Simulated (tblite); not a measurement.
**CH3ClF2SeTi (SMILES C[Se][Ti]([F])([F])[Cl]): GFN1-xTB**

Aim: the energy difference between two shapes of CH3ClF2SeTi at GFN1-xTB, from 2 runs. 

Program for the calculation: tblite 0.8.0.

7 further runs of the same task are left out: 1 that didn't finish, 6 set aside as unsound or not needed.

## (1) Starting point

CH3ClF2SeTi has 9 atoms, charge 0, and is taken as a singlet. As SMILES, `C[Se][Ti]([F])([F])[Cl]`. Geometry: a rough force-field guess. This is one conformer, not always the lowest.

Bond lengths: C1–Se2 1.921 Å, Se2–Ti3 2.564 Å, Ti3–F4 1.834 Å, Ti3–F5 1.939 Å, Ti3–Cl6 2.340 Å, C1–H7 1.145 Å, C1–H8 1.120 Å, C1–H9 1.065 Å. Some angles: C1–Se2–Ti3 92.0°, Se2–Ti3–F4 109.2°, Se2–Ti3–F5 108.2°, Se2–Ti3–Cl6 109.1°, F4–Ti3–F5 108.7°, F4–Ti3–Cl6 112.3°, F5–Ti3–Cl6 109.3°, Se2–C1–H7 107.7°, Se2–C1–H8 107.1°, Se2–C1–H9 113.8°.

## (2) Energy and gradient at GFN1-xTB

Input file xtb_job.py:

```python
import json
import numpy as np
from tblite.interface import Calculator

symbols = ["C", "Se", "Ti", "F", "F", "Cl", "H", "H", "H"]
numbers = np.array([6, 34, 22, 9, 9, 17, 1, 1, 1])
positions = np.array([  # bohr
    [-0.111494, -2.736701, 1.688092],
    [2.863124, -1.353989, 0.134737],
    [0.367552, 2.346662, -1.752343],
    [-2.102887, 1.105679, -3.840868],
    [2.673585, 4.384543, -3.741658],
    [-1.289738, 4.796503, 1.535214],
    [-0.918218, -1.233235, 3.017515],
    [-1.548253, -2.999751, 0.156658],
    [0.233381, -4.397204, 2.770527],
])

calc = Calculator("GFN1-xTB", numbers, positions, charge=0, uhf=0)
res = calc.singlepoint()

print(f"Energy: {res.get('energy') * 2625.4996:.8f} kJ/mol")
eps = np.atleast_2d(res.get("orbital-energies")) * 27.211386
occ = np.atleast_2d(res.get("orbital-occupations"))
filled = occ.sum(axis=0) if eps.shape[0] == 1 else occ[0]
homo = np.nonzero(filled > 0.5)[0].max()
print("  MO   occupation   energy/eV")
for i in range(max(0, homo - 4), min(eps.shape[1], homo + 5)):
    print(f"{i + 1:4d} {filled[i]:10.4f} {eps[0, i]:12.4f}")
mu = res.get("dipole") * 2.541746
print(f"dipole: {np.linalg.norm(mu):.4f} D, components " + " ".join(f"{c:.4f}" for c in mu))
q = res.get("charges")
g = res.get("gradient")
print("atom     charge      dE/dx        dE/dy        dE/dz   (Eh/bohr)")
for i, s in enumerate(symbols):
    print(f"{s:<2}{i + 1:<3} {q[i]:9.4f} {g[i, 0]:12.7f} {g[i, 1]:12.7f} {g[i, 2]:12.7f}")
print(f"gradient norm {np.linalg.norm(g):.6f} Eh/bohr")
out = {k: np.asarray(res.get(k)).tolist() for k in ("energy", "gradient", "charges", "dipole", "orbital-energies", "orbital-occupations")}
out.update(symbols=symbols, positions=(positions * 0.529177210903).tolist())
json.dump(out, open("results.json", "w"))
```

Launch:

```sh
$ python xtb_job.py
```

The log of the run:

```text
------------------------------------------------------------
  cycle        total energy    energy error   density error
------------------------------------------------------------
      1     -21.34433103576  -2.1399629E+01   7.1261866E-01
      2     -25.54822696909  -4.2038959E+00   2.0260778E+00
      3     -22.63395805804   2.9142689E+00   4.8514998E-01
      4     -22.39216534224   2.4179272E-01   3.8932309E-01
      5     -22.86579965602  -4.7363431E-01   2.5522681E-01
      6     -22.86740239785  -1.6027418E-03   2.3646211E-01
      7     -22.90848798958  -4.1085592E-02   2.0846418E-01
      8     -22.93992246161  -3.1434472E-02   1.7374146E-01
      9     -22.99564836574  -5.5725904E-02   9.4242774E-02
     10     -22.99084097378   4.8073920E-03   1.0314930E-01
     11     -23.00632466757  -1.5483694E-02   6.9454058E-02
     12     -23.01954367560  -1.3219008E-02   9.3562903E-03
     13     -23.01930550976   2.3816584E-04   1.3698863E-02
     14     -23.01974780259  -4.4229283E-04   2.6913997E-03
     15     -23.01976263158  -1.4828992E-05   9.7492813E-04
     16     -23.01975951918   3.1124019E-06   1.4511940E-03
     17     -23.01976483669  -5.3175101E-06   1.8555423E-04
     18     -23.01976491012  -7.3431824E-08   7.5524231E-05
     19     -23.01976492337  -1.3247927E-08   2.1686903E-05
     20     -23.01976492450  -1.1308963E-09   7.5163113E-06
------------------------------------------------------------

 total:                                   0.010 sec
Energy: -60438.38360137 kJ/mol
  MO   occupation   energy/eV
  15     2.0000     -13.7631
  16     2.0000     -13.4004
  17     2.0000     -13.3872
  18     2.0000     -12.5010
  19     2.0000     -11.7931
  20     0.0000     -10.8104
  21     0.0000     -10.7027
  22     0.0000     -10.3250
  23     0.0000     -10.2255
dipole: 3.9088 D, components 0.0670 -3.2650 2.1481
atom     charge      dE/dx        dE/dy        dE/dz   (Eh/bohr)
C 1     -0.0670    0.0411569   -0.0361669   -0.0021027
Se2      0.0170    0.0026945   -0.0286491    0.0189245
Ti3      0.8708   -0.0086459   -0.0126331    0.0150880
F 4     -0.3648   -0.0266811   -0.0108556   -0.0254444
F 5     -0.3722    0.0275472    0.0271397   -0.0266181
Cl6     -0.2286   -0.0121595    0.0196327    0.0247183
H 7      0.0397   -0.0090552    0.0231531    0.0146033
H 8      0.0526   -0.0103754    0.0067788   -0.0178611
H 9      0.0525   -0.0044815    0.0116003   -0.0013079
gradient norm 0.104595 Eh/bohr
```

It took 0.14 s on 1 thread of Arm Neoverse V1, shared host.

## (3) The distorted shape: the energy at GFN1-xTB

Input file molecule.xyz:

```xyz
9

C     -0.100561    -1.626207     0.919003
Se     1.559954    -0.768622     0.102218
Ti     0.172297     1.207889    -0.923878
F     -1.156076     0.713424    -2.431388
F      1.187305     2.382962    -1.881577
Cl    -0.693913     2.423057     0.940143
H     -0.330288    -0.615458     1.579628
H     -0.690138    -1.668576     0.078061
H      0.114060    -2.548381     1.426016
```

Input file job.py:

```python
import json
import numpy as np
from ase.io import read
from tblite.ase import TBLite
from ase.units import Debye

system = read("molecule.xyz")
start = system.get_positions()

system.calc = TBLite(method="GFN1-xTB", multiplicity=1, verbosity=0)
print(f"E: {system.get_potential_energy():.6f} eV")
print(f"Dipole: {np.linalg.norm(system.get_dipole_moment()) / Debye:.4f} D")
print("Charges:", np.round(system.get_charges(), 4))
json.dump(dict(energy=system.get_potential_energy(), forces=system.get_forces().tolist(), dipole=system.get_dipole_moment().tolist(), charges=system.get_charges().tolist(),
               symbols=system.get_chemical_symbols(), start=start.tolist(), final=system.positions.tolist()), open("results.json", "w"))
```

Launch:

```sh
$ python job.py
```

The log of the run:

```text
E: -625.237141 eV
Dipole: 4.5003 D
Charges: [-0.0774  0.0104  0.8835 -0.3943 -0.345  -0.2368  0.0431  0.0576  0.0589]
```

Wall time 0.62 s (1 thread of Arm Neoverse V1, shared host).

## (4) What came out

Level: GFN1-xTB.

```
                                 quantity         value
                first shape: total energy  -23.01976 Eh
               first shape: dipole moment        3.91 D
                 first shape: HOMO energy     -11.79 eV
                 first shape: LUMO energy     -10.81 eV
               first shape: HOMO–LUMO gap       0.98 eV
    first shape: largest force on an atom    2.819 eV/Å
            distorted shape: total energy  -22.97704 Eh
           distorted shape: dipole moment        4.50 D
distorted shape: largest force on an atom    5.128 eV/Å
   energy change with the atoms displaced      1.163 eV
```

What this shows: With the atoms displaced the energy rises by 1.16 eV (112 kJ/mol). The first shape isn't relaxed at this level, so the change isn't measured from a minimum. The largest force (first shape) is 2.82 eV/Å: the shape isn't a stationary point for this species at this level. Mulliken charges (first shape) run from -0.37 on F5 to +0.87 on Ti3.
